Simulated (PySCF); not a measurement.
# C₃H₆B₂: core binding energies at several levels of theory

Aim: compute the core binding energies of C₃H₆B₂ (`BCBC#C`) at several levels, and see how far they spread and what each costs.

The runs use PySCF 2.14.0, with density-fitted response routines of our own; the level of theory stands in each step. All values are computed, except where a source is named. Atoms count from 0, in the outputs and in this text.

### 1 The starting structure

11 atoms, charge 0, multiplicity 1; geometry from: GFN2-xTB. The atoms were then displaced at random by about 0.01 Å, so the start is not that level's minimum.

Bonds of the start (Å): B0–C1 1.57, C1–B2 1.57, B2–C3 1.56, C3–C4 1.17, B0–H5 1.17, B0–H6 1.16, C1–H7 1.08, C1–H8 1.10, B2–H9 1.16, C4–H10 1.05.

### 2 Geometry optimisation at PBE0-D3(BJ)/def2-SVP

Job settings and geometry (Å):

```
{"job": {"xc": "PBE0", "basis": "def2-SVP", "d3": "d3bj", "grid": 1, "shake": 0.01, "kind": "geom"}, "charge": 0, "multiplicity": 1}
B     -1.541610     0.050060     0.997990
C     -0.939550     0.480360    -0.382670
B      0.183490    -0.579420    -0.662660
C      1.647760    -0.274680    -0.236350
C      2.745000    -0.033490     0.085480
H     -1.147640     0.529360     1.988100
H     -2.424220    -0.706410     1.034000
H     -1.660690     0.434740    -1.180810
H     -0.512280     1.492760    -0.320790
H     -0.039970    -1.603660    -1.162140
H      3.727810     0.184540     0.394060
```

Run with:

```bash
$ OMP_NUM_THREADS=1 python probes_run.py task.json out
```

One launch serves the whole session: the jobs run in the order shown.

Log:

```text
step   0  E = -167.18595829  max force = 0.126185
step   1  E = -167.19428638  max force = 0.014774
step   2  E = -167.19546206  max force = 0.005673
step   3  E = -167.19594524  max force = 0.006363
step   4  E = -167.19640802  max force = 0.004583
step   5  E = -167.19652308  max force = 0.001584
step   6  E = -167.19654791  max force = 0.001371
step   7  E = -167.19656131  max force = 0.000591
step   8  E = -167.19656827  max force = 0.000264
optimisation converged
```

It took 38 s on 1 thread of Arm Neoverse N1, shared host; peak memory 0.41 GiB.

Relaxation path:

```csv
step,energy from step 0 (eV),largest force component (eV/Å)
0,0.0000,6.4887
1,-0.2266,0.7597
2,-0.2586,0.2917
3,-0.2718,0.3272
4,-0.2844,0.2357
5,-0.2875,0.0815
6,-0.2882,0.0705
7,-0.2885,0.0304
8,-0.2887,0.0136
```

Close pairs (by a distance rule), those that changed most:

| bond | before (Å) | after (Å) | change (Å) |
| --- | --- | --- | --- |
| C3–C4 | 1.169 | 1.220 | +0.051 |
| B2–H9 | 1.161 | 1.210 | +0.049 |
| B0–H6 | 1.163 | 1.210 | +0.047 |
| B0–H5 | 1.168 | 1.209 | +0.041 |
| B2–C3 | 1.555 | 1.519 | -0.037 |
| C1–H7 | 1.077 | 1.101 | +0.024 |
| C4–H10 | 1.053 | 1.076 | +0.023 |
| B0–C1 | 1.566 | 1.559 | -0.007 |

The next job starts from the end point, and lists it.

```csv
at the end point,value
point group (found at 0.08 Å tolerance),C1
"rotational constants (GHz, main isotopes)","13.271, 2.703, 2.482"
dipole moment (D),0.99
```

### 3 X-ray photoelectron lines: SCAN, X2C

Job settings and geometry (Å):

```
{"job": {"kind": "xps"}, "charge": 0, "multiplicity": 1}
B     -1.841658     0.578562     0.328667
C     -1.012236     0.633995    -0.990422
B      0.028150    -0.529411    -0.845121
C      1.363237    -0.327121    -0.150165
C      2.435153    -0.169922     0.411056
H     -1.505897     1.225068     1.293847
H     -2.808235    -0.143538     0.420798
H     -1.656060     0.423421    -1.858165
H     -0.479155     1.594383    -1.066447
H     -0.232902    -1.637255    -1.255226
H      3.380289    -0.032654     0.906031
```

Level: delta-SCF UKS SCAN, pcX-2 on the ionised atom, pcseg-1 elsewhere, spin-free X2C.

Log:

```text
ground state, core basis on atom 0 (B), 131 functions
  cycle   1  E = -167.40527872  |g| = 4.93e-01
  cycle   2  E = -167.33517417  |g| = 6.81e-01
  cycle   3  E = -167.45034497  |g| = 2.85e-01
  cycle   4  E = -167.47390743  |g| = 4.40e-02
  cycle   5  E = -167.47445403  |g| = 1.28e-02
  cycle   6  E = -167.47449788  |g| = 4.30e-03
  cycle   7  E = -167.47450427  |g| = 1.22e-03
  cycle   8  E = -167.47450479  |g| = 3.83e-04
  E(ground) = -167.48161873 Eh
hole in B 1s of atom 0
  cycle   1  E = -159.85213926  |g| = 1.15e+00
  cycle   2  E = -157.72074531  |g| = 1.96e+00
  cycle   3  E = -159.99419699  |g| = 6.08e-01
  cycle   4  E = -160.17068301  |g| = 3.93e-01
  cycle   5  E = -160.21153307  |g| = 3.13e-01
  cycle   6  E = -160.27116057  |g| = 3.35e-02
  cycle   7  E = -160.27010619  |g| = 6.30e-02
  cycle   8  E = -160.27241407  |g| = 3.54e-02
  cycle   9  E = -160.27298969  |g| = 3.22e-02
  cycle  10  E = -160.27383475  |g| = 9.36e-03
  cycle  11  E = -160.27388708  |g| = 5.92e-03
  cycle  12  E = -160.27391209  |g| = 1.91e-03
  cycle  13  E = -160.27391790  |g| = 1.72e-03
  cycle  14  E = -160.27392044  |g| = 6.68e-04
  cycle  15  E = -160.27392106  |g| = 2.71e-04
  E(ion) = -160.28043772 Eh   <S^2> = 1.1419   hole on atom = 1.000   binding energy = 195.954 eV
ground state, core basis on atom 1 (C), 131 functions
  cycle   1  E = -167.48205561  |g| = 5.70e-02
  cycle   2  E = -167.48200444  |g| = 1.99e-02
  cycle   3  E = -167.48198767  |g| = 2.13e-02
  cycle   4  E = -167.48211568  |g| = 1.32e-03
  cycle   5  E = -167.48211584  |g| = 5.15e-04
  cycle   6  E = -167.48211754  |g| = 2.24e-04
  E(ground) = -167.48793045 Eh
hole in C 1s of atom 1
  cycle   1  E = -156.25683921  |g| = 1.51e+00
  cycle   2  E = -155.42464155  |g| = 1.85e+00
  cycle   3  E = -156.62641827  |g| = 5.87e-01
  cycle   4  E = -156.62010649  |g| = 5.68e-01
  cycle   5  E = -156.81915708  |g| = 1.12e-01
  cycle   6  E = -156.82533063  |g| = 4.19e-02
  cycle   7  E = -156.82637572  |g| = 9.78e-03
  cycle   8  E = -156.82644224  |g| = 2.26e-03
  cycle   9  E = -156.82644622  |g| = 8.81e-04
  cycle  10  E = -156.82644595  |g| = 3.54e-04
  E(ion) = -156.83028039 Eh   <S^2> = 0.7656   hole on atom = 1.000   binding energy = 290.009 eV
ground state, core basis on atom 2 (B), 131 functions
  cycle   1  E = -167.47487550  |g| = 5.04e-02
  cycle   2  E = -167.47417448  |g| = 5.48e-02
  cycle   3  E = -167.47445598  |g| = 4.66e-02
  cycle   4  E = -167.47504772  |g| = 1.20e-02
  cycle   5  E = -167.47508743  |g| = 1.15e-03
  cycle   6  E = -167.47508672  |g| = 2.40e-04
  E(ground) = -167.48257924 Eh
hole in B 1s of atom 2
  cycle   1  E = -159.84071560  |g| = 1.17e+00
  cycle   2  E = -157.73157816  |g| = 2.00e+00
  cycle   3  E = -160.03776503  |g| = 5.74e-01
  cycle   4  E = -160.17545042  |g| = 3.83e-01
  cycle   5  E = -160.21633820  |g| = 2.59e-01
  cycle   6  E = -160.25511886  |g| = 9.87e-02
  cycle   7  E = -160.26111009  |g| = 3.80e-02
  cycle   8  E = -160.26220006  |g| = 1.21e-02
  cycle   9  E = -160.26234082  |g| = 5.54e-03
  cycle  10  E = -160.26239698  |g| = 4.91e-03
  cycle  11  E = -160.26244316  |g| = 2.86e-03
  cycle  12  E = -160.26247454  |g| = 1.81e-03
  cycle  13  E = -160.26248333  |g| = 8.45e-04
  cycle  14  E = -160.26248651  |g| = 3.38e-04
  E(ion) = -160.27032467 Eh   <S^2> = 0.8575   hole on atom = 1.000   binding energy = 196.255 eV
ground state, core basis on atom 3 (C), 131 functions
  cycle   1  E = -167.48661520  |g| = 5.91e-02
  cycle   2  E = -167.48578964  |g| = 5.85e-02
  cycle   3  E = -167.48565480  |g| = 6.22e-02
  cycle   4  E = -167.48673384  |g| = 3.80e-03
  cycle   5  E = -167.48673841  |g| = 6.43e-04
  cycle   6  E = -167.48673991  |g| = 1.66e-04
  E(ground) = -167.49321670 Eh
hole in C 1s of atom 3
  cycle   1  E = -156.24008100  |g| = 1.50e+00
  cycle   2  E = -153.47497155  |g| = 2.33e+00
  cycle   3  E = -156.06700586  |g| = 9.56e-01
  cycle   4  E = -156.72599337  |g| = 4.13e-01
  cycle   5  E = -156.72393130  |g| = 4.10e-01
  cycle   6  E = -156.80504984  |g| = 7.80e-02
  cycle   7  E = -156.80901905  |g| = 1.75e-02
  cycle   8  E = -156.80950657  |g| = 1.07e-02
  cycle   9  E = -156.80978573  |g| = 7.33e-03
  cycle  10  E = -156.80996230  |g| = 4.86e-03
  cycle  11  E = -156.81003574  |g| = 2.78e-03
  cycle  12  E = -156.81004457  |g| = 1.31e-03
  cycle  13  E = -156.81004667  |g| = 5.40e-04
  cycle  14  E = -156.81004643  |g| = 2.32e-04
  E(ion) = -156.81523562 Eh   <S^2> = 0.8625   hole on atom = 1.000   binding energy = 290.563 eV
ground state, core basis on atom 4 (C), 131 functions
  cycle   1  E = -167.48628289  |g| = 6.38e-02
  cycle   2  E = -167.48432942  |g| = 9.10e-02
  cycle   3  E = -167.48581906  |g| = 5.08e-02
  cycle   4  E = -167.48652479  |g| = 8.38e-03
  cycle   5  E = -167.48654795  |g| = 8.75e-04
  cycle   6  E = -167.48654763  |g| = 2.49e-04
  E(ground) = -167.49280862 Eh
hole in C 1s of atom 4
  cycle   1  E = -156.21866987  |g| = 1.50e+00
  cycle   2  E = -153.04234205  |g| = 2.45e+00
  cycle   3  E = -156.34542614  |g| = 7.70e-01
  cycle   4  E = -156.68986869  |g| = 4.55e-01
  cycle   5  E = -156.74297906  |g| = 3.42e-01
  cycle   6  E = -156.79881986  |g| = 6.03e-02
  cycle   7  E = -156.80083484  |g| = 2.39e-02
  cycle   8  E = -156.80133081  |g| = 1.21e-02
  cycle   9  E = -156.80156470  |g| = 7.02e-03
  cycle  10  E = -156.80172293  |g| = 3.78e-03
  cycle  11  E = -156.80176358  |g| = 1.40e-03
  cycle  12  E = -156.80176673  |g| = 5.45e-04
  cycle  13  E = -156.80176728  |g| = 3.09e-04
  E(ion) = -156.80745278 Eh   <S^2> = 0.8642   hole on atom = 1.000   binding energy = 290.763 eV
```

Wall time 38 s (1 thread of Arm Neoverse N1, shared host); peak memory 0.44 GiB.

Binding energies by hole, beside the orbital energy of the ground state; the difference holds orbital relaxation and, for a density functional, its self-interaction error:

| hole | stands for | environment | ΔSCF (eV) | −ε (eV) | ⟨S²⟩ |
| --- | --- | --- | --- | --- | --- |
| B1s on B0 | B0 | boron bonded to C, 2 H | 195.95 (doubtful) | 180.5 | 1.142 |
| C1s on C1 | C1 | sp3 CH2 bonded to 2 B | 290.01 | 273.1 | 0.766 |
| B1s on B2 | B2 | boron bonded to 2 C, H | 196.26 (doubtful) | 180.8 | 0.857 |
| C1s on C3 | C3 | alkyne carbon | 290.56 (doubtful) | 273.7 | 0.862 |
| C1s on C4 | C4 | terminal alkyne carbon | 290.76 (doubtful) | 274.2 | 0.864 |

Doubtful: the ion did not converge, its hole moved, or its ⟨S²⟩ is well above 0.75.

### 4 X-ray photoelectron lines: B3LYP, X2C

Same as in step 3 but for these lines:

```diff
@@ -1,2 +1,2 @@
-{"job": {"kind": "xps"}, "charge": 0, "multiplicity": 1}
+{"job": {"kind": "xps", "xc": "B3LYP"}, "charge": 0, "multiplicity": 1}
 B     -1.841658     0.578562     0.328667
```

Level: delta-SCF UKS B3LYP, pcX-2 on the ionised atom, pcseg-1 elsewhere, spin-free X2C.

Log:

```text
ground state, core basis on atom 0 (B), 131 functions
  cycle   1  E = -167.54758969  |g| = 4.11e-01
  cycle   2  E = -167.51559614  |g| = 5.32e-01
  cycle   3  E = -167.58517257  |g| = 1.90e-01
  cycle   4  E = -167.59462958  |g| = 3.61e-02
  cycle   5  E = -167.59497048  |g| = 8.94e-03
  cycle   6  E = -167.59499229  |g| = 2.52e-03
  cycle   7  E = -167.59499429  |g| = 4.36e-04
  E(ground) = -167.59514858 Eh
hole in B 1s of atom 0
  cycle   1  E = -159.95909957  |g| = 1.15e+00
  cycle   2  E = -158.00342045  |g| = 1.89e+00
  cycle   3  E = -160.14693645  |g| = 5.62e-01
  cycle   4  E = -160.33154875  |g| = 2.77e-01
  cycle   5  E = -160.34263923  |g| = 2.45e-01
  cycle   6  E = -160.37562914  |g| = 3.89e-02
  cycle   7  E = -160.37649740  |g| = 1.62e-02
  cycle   8  E = -160.37674865  |g| = 8.97e-03
  cycle   9  E = -160.37692286  |g| = 4.38e-03
  cycle  10  E = -160.37701418  |g| = 4.37e-03
  cycle  11  E = -160.37706360  |g| = 2.91e-03
  cycle  12  E = -160.37707070  |g| = 1.03e-03
  cycle  13  E = -160.37707203  |g| = 5.56e-04
  cycle  14  E = -160.37707191  |g| = 1.72e-04
  E(ion) = -160.37722594 Eh   <S^2> = 0.8867   hole on atom = 1.000   binding energy = 196.410 eV
ground state, core basis on atom 1 (C), 131 functions
  cycle   1  E = -167.60045824  |g| = 4.13e-02
  cycle   2  E = -167.60043909  |g| = 1.39e-02
  cycle   3  E = -167.60040790  |g| = 1.74e-02
  cycle   4  E = -167.60048208  |g| = 5.82e-03
  cycle   5  E = -167.60049013  |g| = 2.75e-04
  E(ground) = -167.60066042 Eh
hole in C 1s of atom 1
  cycle   1  E = -156.37933622  |g| = 1.52e+00
  cycle   2  E = -155.81782744  |g| = 1.73e+00
  cycle   3  E = -156.85440320  |g| = 4.04e-01
  cycle   4  E = -156.83808590  |g| = 4.16e-01
  cycle   5  E = -156.93966133  |g| = 5.63e-02
  cycle   6  E = -156.94111990  |g| = 2.01e-02
  cycle   7  E = -156.94136036  |g| = 2.47e-03
  cycle   8  E = -156.94136433  |g| = 8.11e-04
  cycle   9  E = -156.94136517  |g| = 3.33e-04
  E(ion) = -156.94148175 Eh   <S^2> = 0.7589   hole on atom = 1.000   binding energy = 290.051 eV
ground state, core basis on atom 2 (B), 131 functions
  cycle   1  E = -167.59530861  |g| = 3.29e-02
  cycle   2  E = -167.59527073  |g| = 1.63e-02
  cycle   3  E = -167.59518986  |g| = 2.37e-02
  cycle   4  E = -167.59534007  |g| = 4.36e-03
  cycle   5  E = -167.59534561  |g| = 2.77e-04
  E(ground) = -167.59570466 Eh
hole in B 1s of atom 2
  cycle   1  E = -159.94694617  |g| = 1.17e+00
  cycle   2  E = -158.26892226  |g| = 1.90e+00
  cycle   3  E = -160.21079426  |g| = 4.97e-01
  cycle   4  E = -160.30355816  |g| = 3.40e-01
  cycle   5  E = -160.35647944  |g| = 1.59e-01
  cycle   6  E = -160.37034207  |g| = 3.57e-02
  cycle   7  E = -160.37100454  |g| = 1.61e-02
  cycle   8  E = -160.37120011  |g| = 4.98e-03
  cycle   9  E = -160.37123896  |g| = 2.31e-03
  cycle  10  E = -160.37126138  |g| = 1.75e-03
  cycle  11  E = -160.37127422  |g| = 5.83e-04
  cycle  12  E = -160.37127601  |g| = 2.37e-04
  E(ion) = -160.37159802 Eh   <S^2> = 0.7830   hole on atom = 1.000   binding energy = 196.578 eV
ground state, core basis on atom 3 (C), 131 functions
  cycle   1  E = -167.60476777  |g| = 4.47e-02
  cycle   2  E = -167.60449924  |g| = 3.76e-02
  cycle   3  E = -167.60452988  |g| = 3.56e-02
  cycle   4  E = -167.60485222  |g| = 5.27e-03
  cycle   5  E = -167.60486102  |g| = 4.06e-04
  E(ground) = -167.60510361 Eh
hole in C 1s of atom 3
  cycle   1  E = -156.36320906  |g| = 1.51e+00
  cycle   2  E = -155.50029858  |g| = 1.92e+00
  cycle   3  E = -156.68937684  |g| = 7.17e-01
  cycle   4  E = -156.87433878  |g| = 2.88e-01
  cycle   5  E = -156.91841262  |g| = 6.29e-02
  cycle   6  E = -156.92068075  |g| = 2.09e-02
  cycle   7  E = -156.92096674  |g| = 6.03e-03
  cycle   8  E = -156.92103839  |g| = 3.38e-03
  cycle   9  E = -156.92108375  |g| = 1.90e-03
  cycle  10  E = -156.92109501  |g| = 4.85e-04
  E(ion) = -156.92138235 Eh   <S^2> = 0.7853   hole on atom = 1.000   binding energy = 290.719 eV
ground state, core basis on atom 4 (C), 131 functions
  cycle   1  E = -167.60461307  |g| = 4.65e-02
  cycle   2  E = -167.60398133  |g| = 5.40e-02
  cycle   3  E = -167.60445970  |g| = 3.26e-02
  cycle   4  E = -167.60473748  |g| = 2.15e-03
  cycle   5  E = -167.60473871  |g| = 2.17e-04
  E(ground) = -167.60502205 Eh
hole in C 1s of atom 4
  cycle   1  E = -156.34104741  |g| = 1.51e+00
  cycle   2  E = -153.89839954  |g| = 2.27e+00
  cycle   3  E = -156.70648176  |g| = 5.23e-01
  cycle   4  E = -156.84167489  |g| = 3.72e-01
  cycle   5  E = -156.89317005  |g| = 2.04e-01
  cycle   6  E = -156.91156992  |g| = 3.13e-02
  cycle   7  E = -156.91211005  |g| = 1.25e-02
  cycle   8  E = -156.91223128  |g| = 5.00e-03
  cycle   9  E = -156.91226980  |g| = 2.50e-03
  cycle  10  E = -156.91229427  |g| = 1.15e-03
  cycle  11  E = -156.91229908  |g| = 4.99e-04
  E(ion) = -156.91260351 Eh   <S^2> = 0.7879   hole on atom = 1.000   binding energy = 290.956 eV
```

Run time: 37 s. Hardware: 1 thread of Arm Neoverse N1, shared host; peak memory 0.48 GiB.

The holes in one table. −ε is the ground-state orbital energy:

| hole | stands for | environment | ΔSCF (eV) | −ε (eV) | ⟨S²⟩ |
| --- | --- | --- | --- | --- | --- |
| B1s on B0 | B0 | boron bonded to C, 2 H | 196.41 (doubtful) | 184.1 | 0.887 |
| C1s on C1 | C1 | sp3 CH2 bonded to 2 B | 290.05 | 276.4 | 0.759 |
| B1s on B2 | B2 | boron bonded to 2 C, H | 196.58 | 184.4 | 0.783 |
| C1s on C3 | C3 | alkyne carbon | 290.72 | 277.0 | 0.785 |
| C1s on C4 | C4 | terminal alkyne carbon | 290.96 | 277.6 | 0.788 |

Doubtful: the ion did not converge, its hole moved, or its ⟨S²⟩ is well above 0.75.

### 5 Core-electron binding energies: PBE0, X2C

Same as in step 4 but for these lines:

```diff
@@ -1,2 +1,2 @@
-{"job": {"kind": "xps", "xc": "B3LYP"}, "charge": 0, "multiplicity": 1}
+{"job": {"kind": "xps", "xc": "PBE0"}, "charge": 0, "multiplicity": 1}
 B     -1.841658     0.578562     0.328667
```

Level: delta-SCF UKS PBE0, pcX-2 on the ionised atom, pcseg-1 elsewhere, spin-free X2C.

Log:

```text
ground state, core basis on atom 0 (B), 131 functions
  cycle   1  E = -167.31120762  |g| = 3.67e-01
  cycle   2  E = -167.29323259  |g| = 4.50e-01
  cycle   3  E = -167.34214173  |g| = 1.61e-01
  cycle   4  E = -167.34886973  |g| = 3.18e-02
  cycle   5  E = -167.34913759  |g| = 7.02e-03
  cycle   6  E = -167.34915026  |g| = 1.92e-03
  cycle   7  E = -167.34915149  |g| = 3.35e-04
  E(ground) = -167.34933881 Eh
hole in B 1s of atom 0
  cycle   1  E = -159.73789547  |g| = 1.15e+00
  cycle   2  E = -157.92953219  |g| = 1.81e+00
  cycle   3  E = -159.92647105  |g| = 5.57e-01
  cycle   4  E = -160.11872249  |g| = 2.42e-01
  cycle   5  E = -160.12609920  |g| = 2.21e-01
  cycle   6  E = -160.15297148  |g| = 3.95e-02
  cycle   7  E = -160.15392576  |g| = 1.92e-02
  cycle   8  E = -160.15428420  |g| = 1.24e-02
  cycle   9  E = -160.15462637  |g| = 6.33e-03
  cycle  10  E = -160.15482746  |g| = 5.41e-03
  cycle  11  E = -160.15488775  |g| = 2.83e-03
  cycle  12  E = -160.15489494  |g| = 9.04e-04
  cycle  13  E = -160.15489627  |g| = 6.82e-04
  cycle  14  E = -160.15489690  |g| = 2.56e-04
  E(ion) = -160.15508490 Eh   <S^2> = 0.9407   hole on atom = 1.000   binding energy = 195.766 eV
ground state, core basis on atom 1 (C), 131 functions
  cycle   1  E = -167.35530889  |g| = 5.72e-02
  cycle   2  E = -167.35530069  |g| = 1.03e-02
  cycle   3  E = -167.35526738  |g| = 1.50e-02
  cycle   4  E = -167.35532443  |g| = 4.03e-03
  cycle   5  E = -167.35532854  |g| = 1.45e-04
  E(ground) = -167.35551802 Eh
hole in C 1s of atom 1
  cycle   1  E = -156.15258085  |g| = 1.52e+00
  cycle   2  E = -155.74649931  |g| = 1.61e+00
  cycle   3  E = -156.64548467  |g| = 3.63e-01
  cycle   4  E = -156.64279300  |g| = 3.50e-01
  cycle   5  E = -156.71312351  |g| = 4.55e-02
  cycle   6  E = -156.71408510  |g| = 1.53e-02
  cycle   7  E = -156.71422272  |g| = 2.02e-03
  cycle   8  E = -156.71422680  |g| = 7.98e-04
  cycle   9  E = -156.71422789  |g| = 3.28e-04
  E(ion) = -156.71435912 Eh   <S^2> = 0.7617   hole on atom = 1.000   binding energy = 289.561 eV
ground state, core basis on atom 2 (B), 131 functions
  cycle   1  E = -167.34983092  |g| = 4.59e-02
  cycle   2  E = -167.34979905  |g| = 1.67e-02
  cycle   3  E = -167.34971456  |g| = 2.44e-02
  cycle   4  E = -167.34986710  |g| = 5.29e-03
  cycle   5  E = -167.34987474  |g| = 2.88e-04
  E(ground) = -167.35020844 Eh
hole in B 1s of atom 2
  cycle   1  E = -159.72574717  |g| = 1.17e+00
  cycle   2  E = -158.42513352  |g| = 1.76e+00
  cycle   3  E = -159.99206311  |g| = 4.95e-01
  cycle   4  E = -160.08790216  |g| = 3.19e-01
  cycle   5  E = -160.14005640  |g| = 1.19e-01
  cycle   6  E = -160.14791611  |g| = 2.40e-02
  cycle   7  E = -160.14832731  |g| = 1.14e-02
  cycle   8  E = -160.14848298  |g| = 6.49e-03
  cycle   9  E = -160.14858945  |g| = 3.65e-03
  cycle  10  E = -160.14868049  |g| = 2.68e-03
  cycle  11  E = -160.14871620  |g| = 9.04e-04
  cycle  12  E = -160.14871983  |g| = 4.79e-04
  E(ion) = -160.14901362 Eh   <S^2> = 0.8123   hole on atom = 1.000   binding energy = 195.954 eV
ground state, core basis on atom 3 (C), 131 functions
  cycle   1  E = -167.35974537  |g| = 5.93e-02
  cycle   2  E = -167.35965138  |g| = 2.52e-02
  cycle   3  E = -167.35943620  |g| = 3.83e-02
  cycle   4  E = -167.35980382  |g| = 4.92e-03
  cycle   5  E = -167.35981117  |g| = 2.90e-04
  E(ground) = -167.36007310 Eh
hole in C 1s of atom 3
  cycle   1  E = -156.13713675  |g| = 1.51e+00
  cycle   2  E = -155.43401553  |g| = 1.81e+00
  cycle   3  E = -156.48005606  |g| = 6.91e-01
  cycle   4  E = -156.66155545  |g| = 2.46e-01
  cycle   5  E = -156.69385829  |g| = 4.85e-02
  cycle   6  E = -156.69528127  |g| = 1.66e-02
  cycle   7  E = -156.69552874  |g| = 6.74e-03
  cycle   8  E = -156.69566143  |g| = 4.35e-03
  cycle   9  E = -156.69575942  |g| = 2.09e-03
  cycle  10  E = -156.69577320  |g| = 5.63e-04
  cycle  11  E = -156.69577315  |g| = 1.87e-04
  E(ion) = -156.69606267 Eh   <S^2> = 0.8067   hole on atom = 1.000   binding energy = 290.183 eV
ground state, core basis on atom 4 (C), 131 functions
  cycle   1  E = -167.35919905  |g| = 6.18e-02
  cycle   2  E = -167.35863535  |g| = 5.19e-02
  cycle   3  E = -167.35877287  |g| = 4.63e-02
  cycle   4  E = -167.35933274  |g| = 1.14e-03
  cycle   5  E = -167.35933257  |g| = 1.42e-04
  E(ground) = -167.35962343 Eh
hole in C 1s of atom 4
  cycle   1  E = -156.11568854  |g| = 1.51e+00
  cycle   2  E = -154.02349653  |g| = 2.14e+00
  cycle   3  E = -156.50206674  |g| = 4.96e-01
  cycle   4  E = -156.64776489  |g| = 2.71e-01
  cycle   5  E = -156.67277973  |g| = 1.77e-01
  cycle   6  E = -156.68682636  |g| = 2.71e-02
  cycle   7  E = -156.68728630  |g| = 1.20e-02
  cycle   8  E = -156.68743895  |g| = 5.69e-03
  cycle   9  E = -156.68751753  |g| = 3.45e-03
  cycle  10  E = -156.68757362  |g| = 1.43e-03
  cycle  11  E = -156.68758016  |g| = 4.98e-04
  E(ion) = -156.68788854 Eh   <S^2> = 0.8089   hole on atom = 1.000   binding energy = 290.393 eV
```

It took 36 s on 1 thread of Arm Neoverse N1, shared host; peak memory 0.48 GiB.

Binding energies by hole, beside the orbital energy of the ground state; the difference holds orbital relaxation and, for a density functional, its self-interaction error:

```csv
hole,stands for,environment,ΔSCF (eV),−ε (eV),⟨S²⟩
B1s on B0,B0,"boron bonded to C, 2 H",195.77 (doubtful),185.0,0.941
C1s on C1,C1,sp3 CH2 bonded to 2 B,289.56,277.9,0.762
B1s on B2,B2,"boron bonded to 2 C, H",195.95,185.4,0.812
C1s on C3,C3,alkyne carbon,290.18,278.4,0.807
C1s on C4,C4,terminal alkyne carbon,290.39,279.0,0.809
```

Doubtful: the ion did not converge, its hole moved, or its ⟨S²⟩ is well above 0.75.

(Continued in part 2 of 3.)
